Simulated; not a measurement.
Consider vertical energies of changing the electron count of CH₄BFSi, SMILES F[SiH]1BC1 (the DFT code, driven from Python).

`ip_ch4bfsi.py`:
```python
# -*- coding: utf-8 -*-
import dft as az


def single_point(molecule, charge=0, unpaired=0):
    calc = (
        molecule.calculation()
        .basis(gaussian="def2-SVPD")
        .functional("r2scan")
    )
    if charge:
        calc = calc.charge(charge)
    if unpaired:
        calc = calc.spin("collinear", total=unpaired)
    return calc.run(threads=1, backend="cpu").report["free_energy_ev"]

GEOMETRY = """
F    -2.23090   -0.26300    0.34280
Si   -0.90990    0.23440   -0.53610
B     0.58090    0.47370    0.79590
C     0.64150   -0.70130   -0.23280
H    -0.92450    1.46060   -1.35750
H     1.12560    1.05660    1.70780
H     1.37360   -0.63330   -1.01090
H     0.43590   -1.68490    0.23500
"""


def main():
    molecule = az.Crystal.molecule()
    for line in GEOMETRY.strip().splitlines():
        symbol, *xyz = line.split()
        molecule = molecule.atom(symbol, [float(v) for v in xyz])

    parent = single_point(molecule, 0, 0)
    cation = single_point(molecule, 1, 1)
    print(f"E(N)   = {parent:.5f} eV")
    print(f"E(N-1) = {cation:.5f} eV  (1 unpaired)")
    print(f"vertical ionisation energy {cation - parent:.3f} eV")
    anion = single_point(molecule, -1, 1)
    print(f"E(N+1) = {anion:.5f} eV  (1 unpaired)")
    print(f"vertical electron affinity {parent - anion:.3f} eV" + ("" if anion < parent else " (unbound in this basis)"))
    print(f"fundamental gap IP - EA = {cation + anion - 2 * parent:.3f} eV")


if __name__ == "__main__":
    main()
```

What does it cost to change the electron count at this fixed geometry?

At this unrelaxed geometry removing an electron costs 7.85 eV and adding one releases 0.50 eV.

The output:

Output of `python ip_ch4bfsi.py`:
```text
E(N)   = -12362.74846 eV
E(N-1) = -12354.90155 eV  (1 unpaired)
vertical ionisation energy 7.847 eV
E(N+1) = -12363.24850 eV  (1 unpaired)
vertical electron affinity 0.500 eV
fundamental gap IP - EA = 7.347 eV
```

Notes:
- Total energies depend on the basis set; only differences at equal settings carry meaning.
- The geometry is a force-field or estimated start, not a minimum of this method, and the basis set is short of its limit. All parts are taken at fixed geometry, without zero-point energy. At an unrelaxed start these energies can be a whole eV from those at the minimum, and a small affinity can change sign.
- Hardware and time: 13 s on 1 thread of AMD EPYC 9R45 96-Core Processor (Zen 5), on a shared host, peak memory 0.28 GiB.
